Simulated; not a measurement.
# AlBiRu6: the cost of one run

Method: DFT PBE, scalar-relativistic, plane waves, PAW.

## 1. The starting structure

The structure is cubic, space group Fm-3m (No. 225). Conventional cell: a = 8.733 Å, b = 8.733 Å, c = 8.733 Å, α = 90.00°, β = 90.00°, γ = 90.00°. Al (site symmetry m-3m) is surrounded by 6 Ru at 2.12 Å. Bi (site symmetry m-3m) has 6 Ru at 2.24 Å in its first shell of neighbours. Ru (site symmetry 4mm) is surrounded by 1 Al at 2.12 Å and 1 Bi at 2.24 Å.

Coordinates:

```cif
data_structure
_symmetry_space_group_name_H-M 'Fm-3m'
_symmetry_Int_Tables_number 225
_cell_length_a 8.7333
_cell_length_b 8.7333
_cell_length_c 8.7333
_cell_angle_alpha 90.000
_cell_angle_beta 90.000
_cell_angle_gamma 90.000
_cell_volume 666.10
loop_
_atom_site_label
_atom_site_type_symbol
_atom_site_symmetry_multiplicity
_atom_site_Wyckoff_symbol
_atom_site_fract_x
_atom_site_fract_y
_atom_site_fract_z
_atom_site_occupancy
Al1 Al 4 a 0.00000 0.00000 0.00000 1
Bi1 Bi 4 b 0.50000 0.00000 0.00000 1
Ru1 Ru 24 e 0.50000 0.00000 0.74318 1
```

(A quick probe on a coarse mesh, which set the mesh and smearing, is not shown.)

## 3. Rough relaxation on the coarse mesh

input.yaml reads:

```yaml
crystal:
  lattice:
    - [0.0, 4.3666739626, 4.3666739626]
    - [4.3666739626, 0.0, 4.3666739626]
    - [4.3666739626, 4.3666739626, 0.0]
  atoms:
    - { symbol: Al, position: [0.0, 0.0, 0.0] }
    - { symbol: Bi, position: [0.5, 0.5, 0.5] }
    - { symbol: Ru, position: [0.24318, 0.24318, 0.75682] }
    - { symbol: Ru, position: [0.75682, 0.75682, 0.24318] }
    - { symbol: Ru, position: [0.75682, 0.24318, 0.24318] }
    - { symbol: Ru, position: [0.24318, 0.75682, 0.75682] }
    - { symbol: Ru, position: [0.24318, 0.75682, 0.24318] }
    - { symbol: Ru, position: [0.75682, 0.24318, 0.75682] }
basis:
  ecutwfc: 420
kpoints:
  mp_grid: { grid: [4, 4, 4] }
hamiltonian:
  xc: pbe
scf:
  occupations: { method: gaussian, width: 0.1 }
  lower_state_search: "off"
output:
  forces: true
  stress: true
  eigenvalues: true
relax:
  adjacent_minimum: "off"
  f_tol: 0.04
  max_steps: 70
  cell: { stress_tol: 0.4 }
```

Command:

```
$ dft run input.yaml --threads 1 --pin off --max-ram 2560MiB --backend cpu --events-out ev --progress --plain --runs-dir out
```

Q: Estimate wall time and peak memory on 1 thread of Arm Neoverse V1, shared host.

About 75 s, with a peak of 0.52 GiB.
